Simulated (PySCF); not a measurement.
# C₅H₈Si: core binding energies at several levels of theory

Aim: compute the core binding energies of C₅H₈Si (`C#CC[SiH]1CC1`) at several levels, and see how far they spread and what each costs.

Programs: PySCF 2.14.0, with density-fitted response routines of our own. Each step states its level of theory. These are calculated values for one molecule in the gas phase, unless marked as measured. Atoms are numbered from 0 throughout.

### 1 The molecule as given

14 atoms, charge 0, multiplicity 1; geometry from: GFN2-xTB. The atoms were then displaced at random by about 0.01 Å, so the start is not that level's minimum.

Bonds of the start (Å): C0–C1 1.20, C1–C2 1.45, C2–Si3 1.87, Si3–C4 1.92, C4–C5 1.55, C5–Si3 1.91, C0–H6 1.06, C2–H7 1.08, C2–H8 1.11, Si3–H9 1.46, C4–H10 1.10, C4–H11 1.06, C5–H12 1.09, C5–H13 1.09.

### 2 Relaxing the molecule at PBE0-D3(BJ)/def2-SVP

Job settings and geometry (Å):

```
{"job": {"xc": "PBE0", "basis": "def2-SVP", "d3": "d3bj", "grid": 1, "shake": 0.01, "kind": "geom"}, "charge": 0, "multiplicity": 1}
C      3.244280     0.904740     0.313550
C      2.299810     0.158820     0.275860
C      1.169600    -0.752480     0.252000
Si    -0.348190     0.051280     0.981090
C     -2.043560    -0.670420     0.440380
C     -1.703900     0.699120    -0.195150
H      4.044950     1.591910     0.325160
H      1.018280    -1.062330    -0.772510
H      1.456790    -1.633170     0.856540
H     -0.244490     0.642710     2.313740
H     -2.884870    -0.658880     1.144430
H     -2.093670    -1.503250    -0.220040
H     -1.575660     0.693710    -1.272830
H     -2.346560     1.523160     0.110060
```

Launch:

```sh
OMP_NUM_THREADS=1 python probes_run.py task.json out
```

This one command runs all jobs of the session in turn.

Log:

```text
step   0  E = -484.14199768  max force = 0.040342
step   1  E = -484.14747400  max force = 0.007610
step   2  E = -484.14783197  max force = 0.001227
step   3  E = -484.14786459  max force = 0.000808
step   4  E = -484.14787581  max force = 0.000522
step   5  E = -484.14787746  max force = 0.000232
optimisation converged
```

Run time: 39 s. Hardware: 1 thread of Arm Neoverse V1, shared host; peak memory 0.53 GiB.

Along the way:

```
step  energy from step 0 (eV)  largest force component (eV/Å)
   0                   0.0000                          2.0745
   1                  -0.1490                          0.3913
   2                  -0.1588                          0.0631
   3                  -0.1596                          0.0415
   4                  -0.1600                          0.0268
   5                  -0.1600                          0.0119
```

Close pairs (by a distance rule), those that changed most:

```
  bond  before (Å)  after (Å)  change (Å)
Si3–C4       1.920      1.857      -0.064
Si3–C5       1.908      1.853      -0.055
C4–H11       1.064      1.096      +0.032
C2–Si3       1.866      1.891      +0.026
 C2–H7       1.081      1.103      +0.022
Si3–H9       1.462      1.484      +0.022
 C0–H6       1.055      1.074      +0.019
C5–H12       1.085      1.096      +0.011
```

The next job starts from the end point, and lists it.

```
                         at the end point                value
  point group (found at 0.08 Å tolerance)                   C1
rotational constants (GHz, main isotopes)  8.163, 1.454, 1.380
                        dipole moment (D)                 0.61
```

### 3 X-ray photoelectron lines: SCAN, X2C

Job settings and geometry (Å):

```
{"job": {"kind": "xps"}, "charge": 0, "multiplicity": 1}
C      3.221294     0.812908     0.405701
C      2.286067     0.043896     0.355456
C      1.135043    -0.838329     0.322159
Si    -0.427026     0.006541     0.973043
C     -2.075966    -0.553690     0.329735
C     -1.590294     0.803495    -0.229122
H      4.056570     1.486466     0.448679
H      0.922285    -1.169951    -0.708578
H      1.328309    -1.749133     0.914702
H     -0.311419     0.539940     2.352531
H     -2.952982    -0.528109     0.986154
H     -2.120976    -1.385609    -0.382774
H     -1.324139     0.828393    -1.292144
H     -2.157764     1.690109     0.074608
```

Method: delta-SCF UKS SCAN, pcX-2 on the ionised atom, pcseg-1 elsewhere, spin-free X2C.

Log:

```text
ground state, core basis on atom 0 (C), 159 functions
  cycle   1  E = -485.10777830  |g| = 6.18e-01
  cycle   2  E = -484.98450404  |g| = 8.68e-01
  cycle   3  E = -485.20770722  |g| = 1.48e-01
  cycle   4  E = -485.21394330  |g| = 5.80e-02
  cycle   5  E = -485.21438160  |g| = 4.38e-02
  cycle   6  E = -485.21487261  |g| = 5.82e-03
  cycle   7  E = -485.21488173  |g| = 1.67e-03
  cycle   8  E = -485.21488171  |g| = 5.53e-04
  cycle   9  E = -485.21488134  |g| = 1.80e-04
  E(ground) = -485.25705425 Eh
hole in C 1s of atom 0
  cycle   1  E = -473.97963386  |g| = 1.50e+00
  cycle   2  E = -469.58776288  |g| = 2.64e+00
  cycle   3  E = -473.84747015  |g| = 1.06e+00
  cycle   4  E = -474.34089385  |g| = 6.62e-01
  cycle   5  E = -474.50366420  |g| = 3.35e-01
  cycle   6  E = -474.55603147  |g| = 7.39e-02
  cycle   7  E = -474.55915440  |g| = 2.84e-02
  cycle   8  E = -474.55970978  |g| = 1.66e-02
  cycle   9  E = -474.55997512  |g| = 7.32e-03
  cycle  10  E = -474.56009683  |g| = 4.97e-03
  cycle  11  E = -474.56015051  |g| = 2.55e-03
  cycle  12  E = -474.56015999  |g| = 8.19e-04
  cycle  13  E = -474.56016073  |g| = 3.99e-04
  E(ion) = -474.60120521 Eh   <S^2> = 0.8290   hole on atom = 1.000   binding energy = 289.960 eV
ground state, core basis on atom 1 (C), 159 functions
  cycle   1  E = -485.21520190  |g| = 6.44e-02
  cycle   2  E = -485.21350559  |g| = 8.66e-02
  cycle   3  E = -485.21484593  |g| = 4.89e-02
  cycle   4  E = -485.21546095  |g| = 8.33e-03
  cycle   5  E = -485.21548144  |g| = 1.20e-03
  cycle   6  E = -485.21548184  |g| = 3.03e-04
  E(ground) = -485.25778599 Eh
hole in C 1s of atom 1
  cycle   1  E = -473.96312207  |g| = 1.51e+00
  cycle   2  E = -468.52566876  |g| = 2.73e+00
  cycle   3  E = -473.50809083  |g| = 1.18e+00
  cycle   4  E = -474.40750840  |g| = 5.20e-01
  cycle   5  E = -474.46959722  |g| = 3.60e-01
  cycle   6  E = -474.52200956  |g| = 1.37e-01
  cycle   7  E = -474.53302989  |g| = 3.21e-02
  cycle   8  E = -474.53400360  |g| = 1.35e-02
  cycle   9  E = -474.53441667  |g| = 9.02e-03
  cycle  10  E = -474.53469998  |g| = 5.56e-03
  cycle  11  E = -474.53480809  |g| = 3.44e-03
  cycle  12  E = -474.53482672  |g| = 2.11e-03
  cycle  13  E = -474.53483268  |g| = 8.54e-04
  cycle  14  E = -474.53483304  |g| = 4.15e-04
  E(ion) = -474.57590810 Eh   <S^2> = 0.8738   hole on atom = 1.000   binding energy = 290.669 eV
ground state, core basis on atom 2 (C), 159 functions
  cycle   1  E = -485.21156935  |g| = 5.93e-02
  cycle   2  E = -485.21111460  |g| = 4.68e-02
  cycle   3  E = -485.21085613  |g| = 5.56e-02
  cycle   4  E = -485.21166156  |g| = 1.11e-02
  cycle   5  E = -485.21169501  |g| = 6.27e-04
  cycle   6  E = -485.21169492  |g| = 2.15e-04
  E(ground) = -485.25332733 Eh
hole in C 1s of atom 2
  cycle   1  E = -473.93711121  |g| = 1.51e+00
  cycle   2  E = -472.89365073  |g| = 1.99e+00
  cycle   3  E = -474.23330203  |g| = 7.19e-01
  cycle   4  E = -474.36619089  |g| = 5.15e-01
  cycle   5  E = -474.50707151  |g| = 1.02e-01
  cycle   6  E = -474.51084800  |g| = 5.10e-02
  cycle   7  E = -474.51230690  |g| = 1.29e-02
  cycle   8  E = -474.51241468  |g| = 5.24e-03
  cycle   9  E = -474.51244302  |g| = 2.27e-03
  cycle  10  E = -474.51246016  |g| = 1.65e-03
  cycle  11  E = -474.51247231  |g| = 1.15e-03
  cycle  12  E = -474.51247894  |g| = 8.36e-04
  cycle  13  E = -474.51248204  |g| = 5.17e-04
  cycle  14  E = -474.51248352  |g| = 2.59e-04
  E(ion) = -474.55286397 Eh   <S^2> = 0.7728   hole on atom = 1.000   binding energy = 291.174 eV
ground state, core basis on atom 3 (Si), 170 functions
  cycle   1  E = -485.30844930  |g| = 2.87e-01
  cycle   2  E = -485.30847827  |g| = 3.97e-02
  cycle   3  E = -485.30839443  |g| = 3.55e-02
  cycle   4  E = -485.30864681  |g| = 9.73e-03
  cycle   5  E = -485.30866851  |g| = 3.35e-03
  cycle   6  E = -485.30867064  |g| = 8.37e-04
  cycle   7  E = -485.30867171  |g| = 1.27e-04
  E(ground) = -485.30825285 Eh
hole in Si 1s of atom 3
  cycle   1  E = -416.38763803  |g| = 4.35e+00
  cycle   2  E = -416.15295418  |g| = 2.29e+00
  cycle   3  E = -416.59326554  |g| = 1.16e+00
  cycle   4  E = -417.22266256  |g| = 6.39e-01
  cycle   5  E = -417.37735152  |g| = 3.84e-01
  cycle   6  E = -417.45622234  |g| = 6.42e-02
  cycle   7  E = -417.45727359  |g| = 4.81e-02
  cycle   8  E = -417.45864287  |g| = 4.97e-03
  cycle   9  E = -417.45865452  |g| = 2.44e-03
  cycle  10  E = -417.45865749  |g| = 1.02e-03
  cycle  11  E = -417.45865777  |g| = 4.10e-04
  E(ion) = -417.46592738 Eh   <S^2> = 0.7530   hole on atom = 1.000   binding energy = 1846.084 eV
hole in Si 2p of atom 3
  cycle   1  E = -481.04584917  |g| = 1.24e+00
  cycle   2  E = -480.68305627  |g| = 1.29e+00
  cycle   3  E = -481.24510848  |g| = 4.74e-01
  cycle   4  E = -481.33417378  |g| = 2.96e-01
  cycle   5  E = -481.37563282  |g| = 1.06e-01
  cycle   6  E = -481.38136052  |g| = 3.09e-02
  cycle   7  E = -481.38188886  |g| = 8.51e-03
  cycle   8  E = -481.38192638  |g| = 2.83e-03
  cycle   9  E = -481.38193230  |g| = 1.03e-03
  cycle  10  E = -481.38193294  |g| = 5.46e-04
  cycle  11  E = -481.38193390  |g| = 2.52e-04
  E(ion) = -481.39286483 Eh   <S^2> = 0.7548   hole on atom = 1.002   binding energy = 106.543 eV
  2p3/2 = 106.359 eV   2p1/2 = 106.983 eV
ground state, core basis on atom 4 (C), 159 functions
  cycle   1  E = -485.21236538  |g| = 6.14e-02
  cycle   2  E = -485.21219416  |g| = 3.49e-02
  cycle   3  E = -485.21219094  |g| = 3.63e-02
  cycle   4  E = -485.21251279  |g| = 1.54e-02
  cycle   5  E = -485.21257361  |g| = 2.85e-03
  cycle   6  E = -485.21257864  |g| = 3.58e-04
  E(ground) = -485.25424572 Eh
hole in C 1s of atom 4
  cycle   1  E = -473.97138414  |g| = 1.51e+00
  cycle   2  E = -471.90230862  |g| = 2.31e+00
  cycle   3  E = -474.38051271  |g| = 5.23e-01
  cycle   4  E = -474.50149290  |g| = 2.93e-01
  cycle   5  E = -474.52584071  |g| = 2.44e-01
  cycle   6  E = -474.55625158  |g| = 6.37e-02
  cycle   7  E = -474.55827668  |g| = 1.10e-02
  cycle   8  E = -474.55835363  |g| = 4.63e-03
  cycle   9  E = -474.55836757  |g| = 2.28e-03
  cycle  10  E = -474.55837160  |g| = 9.87e-04
  cycle  11  E = -474.55837190  |g| = 4.93e-04
  E(ion) = -474.59882208 Eh   <S^2> = 0.7712   hole on atom = 1.000   binding energy = 289.949 eV
```

It took 51 s on 1 thread of Arm Neoverse V1, shared host; peak memory 0.6 GiB.

The holes in one table. −ε is the ground-state orbital energy:

```
       hole  stands for                                     environment  ΔSCF (eV; 2p as the shell's mean)  −ε (eV)   ⟨S²⟩
  C1s on C0          C0                          terminal alkyne carbon                             289.96    273.4  0.829
  C1s on C1          C1                                   alkyne carbon                  290.67 (doubtful)    273.8  0.874
  C1s on C2          C2                propargylic sp3 CH2 bonded to Si                             291.17    274.4  0.773
Si1s on Si3         Si3  silicon bonded to 3 C, H, in a 3-membered ring                            1846.08   1793.2  0.753
Si2p on Si3         Si3  silicon bonded to 3 C, H, in a 3-membered ring                             106.57     96.1  0.755
  C1s on C4      C4, C5                      three-membered-ring carbon                             289.95    273.5  0.771
```

Each hole run stands for the others of its class of like atoms.

Doubtful: the ion did not converge, its hole moved, or its ⟨S²⟩ is well above 0.75.

With the spin-orbit splitting: Si3 2p3/2 106.36, 2p1/2 106.98 eV. The table gives each 2p level as the mean over the whole 2p shell (two parts 2p3/2, one part 2p1/2), which differs a little from the single hole in the log.

### 4 Core-electron binding energies: B3LYP, X2C

The job, as its differences from that of step 3:

```diff
@@ -1,2 +1,2 @@
-{"job": {"kind": "xps"}, "charge": 0, "multiplicity": 1}
+{"job": {"kind": "xps", "xc": "B3LYP"}, "charge": 0, "multiplicity": 1}
 C      3.221294     0.812908     0.405701
```

With the program's defaults for keys left out, this is: delta-SCF UKS B3LYP, pcX-2 on the ionised atom, pcseg-1 elsewhere, spin-free X2C.

Log:

```text
ground state, core basis on atom 0 (C), 159 functions
  cycle   1  E = -485.28185620  |g| = 5.21e-01
  cycle   2  E = -485.22309307  |g| = 6.81e-01
  cycle   3  E = -485.35155478  |g| = 1.29e-01
  cycle   4  E = -485.35534961  |g| = 5.96e-02
  cycle   5  E = -485.35611387  |g| = 2.38e-02
  cycle   6  E = -485.35626110  |g| = 2.94e-03
  cycle   7  E = -485.35626287  |g| = 5.68e-04
  cycle   8  E = -485.35626337  |g| = 1.40e-04
  E(ground) = -485.35613857 Eh
hole in C 1s of atom 0
  cycle   1  E = -474.12246674  |g| = 1.51e+00
  cycle   2  E = -471.17639134  |g| = 2.45e+00
  cycle   3  E = -474.32510124  |g| = 7.61e-01
  cycle   4  E = -474.55660927  |g| = 5.34e-01
  cycle   5  E = -474.67044128  |g| = 2.15e-01
  cycle   6  E = -474.69136541  |g| = 4.42e-02
  cycle   7  E = -474.69246509  |g| = 1.33e-02
  cycle   8  E = -474.69257960  |g| = 7.07e-03
  cycle   9  E = -474.69262268  |g| = 2.65e-03
  cycle  10  E = -474.69263719  |g| = 1.73e-03
  cycle  11  E = -474.69264333  |g| = 6.78e-04
  cycle  12  E = -474.69264407  |g| = 1.37e-04
  E(ion) = -474.69258533 Eh   <S^2> = 0.7783   hole on atom = 1.000   binding energy = 290.170 eV
ground state, core basis on atom 1 (C), 159 functions
  cycle   1  E = -485.35674135  |g| = 4.59e-02
  cycle   2  E = -485.35631539  |g| = 4.67e-02
  cycle   3  E = -485.35659449  |g| = 3.22e-02
  cycle   4  E = -485.35685313  |g| = 4.44e-03
  cycle   5  E = -485.35685790  |g| = 2.42e-04
  E(ground) = -485.35667255 Eh
hole in C 1s of atom 1
  cycle   1  E = -474.10756072  |g| = 1.52e+00
  cycle   2  E = -471.00121050  |g| = 2.57e+00
  cycle   3  E = -474.26627651  |g| = 7.64e-01
  cycle   4  E = -474.50027270  |g| = 6.05e-01
  cycle   5  E = -474.65189517  |g| = 1.80e-01
  cycle   6  E = -474.66384793  |g| = 8.13e-02
  cycle   7  E = -474.66740203  |g| = 1.65e-02
  cycle   8  E = -474.66763547  |g| = 5.95e-03
  cycle   9  E = -474.66770294  |g| = 3.30e-03
  cycle  10  E = -474.66775275  |g| = 1.40e-03
  cycle  11  E = -474.66775999  |g| = 6.44e-04
  cycle  12  E = -474.66776007  |g| = 1.97e-04
  E(ion) = -474.66764439 Eh   <S^2> = 0.7869   hole on atom = 1.000   binding energy = 290.863 eV
ground state, core basis on atom 2 (C), 159 functions
  cycle   1  E = -485.35266034  |g| = 4.21e-02
  cycle   2  E = -485.35263972  |g| = 1.62e-02
  cycle   3  E = -485.35265439  |g| = 1.43e-02
  cycle   4  E = -485.35270171  |g| = 2.83e-03
  cycle   5  E = -485.35270414  |g| = 5.30e-04
  cycle   6  E = -485.35270379  |g| = 1.11e-04
  E(ground) = -485.35248927 Eh
hole in C 1s of atom 2
  cycle   1  E = -474.08443029  |g| = 1.52e+00
  cycle   2  E = -473.33643137  |g| = 1.85e+00
  cycle   3  E = -474.49776844  |g| = 5.52e-01
  cycle   4  E = -474.55619330  |g| = 4.31e-01
  cycle   5  E = -474.64993020  |g| = 5.99e-02
  cycle   6  E = -474.65134231  |g| = 2.62e-02
  cycle   7  E = -474.65171227  |g| = 5.75e-03
  cycle   8  E = -474.65173199  |g| = 1.34e-03
  cycle   9  E = -474.65173370  |g| = 4.73e-04
  E(ion) = -474.65155815 Eh   <S^2> = 0.7595   hole on atom = 1.000   binding energy = 291.187 eV
ground state, core basis on atom 3 (Si), 170 functions
  cycle   1  E = -485.42179357  |g| = 1.65e-01
  cycle   2  E = -485.42184162  |g| = 4.11e-02
  cycle   3  E = -485.42182079  |g| = 3.28e-02
  cycle   4  E = -485.42199267  |g| = 1.69e-02
  cycle   5  E = -485.42206284  |g| = 2.80e-03
  cycle   6  E = -485.42206395  |g| = 5.01e-04
  cycle   7  E = -485.42206388  |g| = 4.70e-05
  E(ground) = -485.42197272 Eh
hole in Si 1s of atom 3
  cycle   1  E = -416.53936747  |g| = 4.39e+00
  cycle   2  E = -416.64758931  |g| = 2.14e+00
  cycle   3  E = -417.17212679  |g| = 8.84e-01
  cycle   4  E = -417.48958129  |g| = 5.03e-01
  cycle   5  E = -417.59957581  |g| = 2.40e-01
  cycle   6  E = -417.62866037  |g| = 4.15e-02
  cycle   7  E = -417.62940025  |g| = 2.01e-02
  cycle   8  E = -417.62962149  |g| = 1.99e-03
  cycle   9  E = -417.62962359  |g| = 6.79e-04
  cycle  10  E = -417.62962403  |g| = 2.05e-04
  E(ion) = -417.62947610 Eh   <S^2> = 0.7521   hole on atom = 1.000   binding energy = 1844.728 eV
hole in Si 2p of atom 3
  cycle   1  E = -481.16691779  |g| = 1.24e+00
  cycle   2  E = -481.02813288  |g| = 1.13e+00
  cycle   3  E = -481.44085622  |g| = 3.35e-01
  cycle   4  E = -481.48540356  |g| = 2.01e-01
  cycle   5  E = -481.50391505  |g| = 6.66e-02
  cycle   6  E = -481.50607950  |g| = 2.02e-02
  cycle   7  E = -481.50630449  |g| = 2.41e-03
  cycle   8  E = -481.50630671  |g| = 8.34e-04
  cycle   9  E = -481.50630686  |g| = 2.57e-04
  E(ion) = -481.50617724 Eh   <S^2> = 0.7525   hole on atom = 1.002   binding energy = 106.554 eV
  2p3/2 = 106.342 eV   2p1/2 = 106.960 eV
ground state, core basis on atom 4 (C), 159 functions
  cycle   1  E = -485.35348959  |g| = 4.46e-02
  cycle   2  E = -485.35346543  |g| = 2.18e-02
  cycle   3  E = -485.35351072  |g| = 1.86e-02
  cycle   4  E = -485.35358701  |g| = 8.04e-03
  cycle   5  E = -485.35360340  |g| = 1.11e-03
  cycle   6  E = -485.35360373  |g| = 1.38e-04
  E(ground) = -485.35354066 Eh
hole in C 1s of atom 4
  cycle   1  E = -474.11824898  |g| = 1.52e+00
  cycle   2  E = -473.42814103  |g| = 1.86e+00
  cycle   3  E = -474.66161031  |g| = 2.80e-01
  cycle   4  E = -474.69016360  |g| = 1.09e-01
  cycle   5  E = -474.69423568  |g| = 7.18e-02
  cycle   6  E = -474.69674128  |g| = 1.71e-02
  cycle   7  E = -474.69690002  |g| = 2.55e-03
  cycle   8  E = -474.69690566  |g| = 1.36e-03
  cycle   9  E = -474.69690663  |g| = 6.28e-04
  cycle  10  E = -474.69690729  |g| = 1.65e-04
  E(ion) = -474.69677649 Eh   <S^2> = 0.7614   hole on atom = 1.000   binding energy = 289.985 eV
```

Wall time 58 s (1 thread of Arm Neoverse V1, shared host); peak memory 0.72 GiB.

The holes in one table. −ε is the ground-state orbital energy:

```
       hole  stands for                                     environment  ΔSCF (eV; 2p as the shell's mean)  −ε (eV)   ⟨S²⟩
  C1s on C0          C0                          terminal alkyne carbon                             290.17    276.8  0.778
  C1s on C1          C1                                   alkyne carbon                             290.86    277.2  0.787
  C1s on C2          C2                propargylic sp3 CH2 bonded to Si                             291.19    277.7  0.759
Si1s on Si3         Si3  silicon bonded to 3 C, H, in a 3-membered ring                            1844.73   1802.8  0.752
Si2p on Si3         Si3  silicon bonded to 3 C, H, in a 3-membered ring                             106.55     98.7  0.753
  C1s on C4      C4, C5                      three-membered-ring carbon                             289.99    276.8  0.761
```

Each hole run stands for the others of its class of like atoms.

With the spin-orbit splitting: Si3 2p3/2 106.34, 2p1/2 106.96 eV. The table gives each 2p level as the mean over the whole 2p shell (two parts 2p3/2, one part 2p1/2), which differs a little from the single hole in the log.

(Part 1 of 4 ends here.)
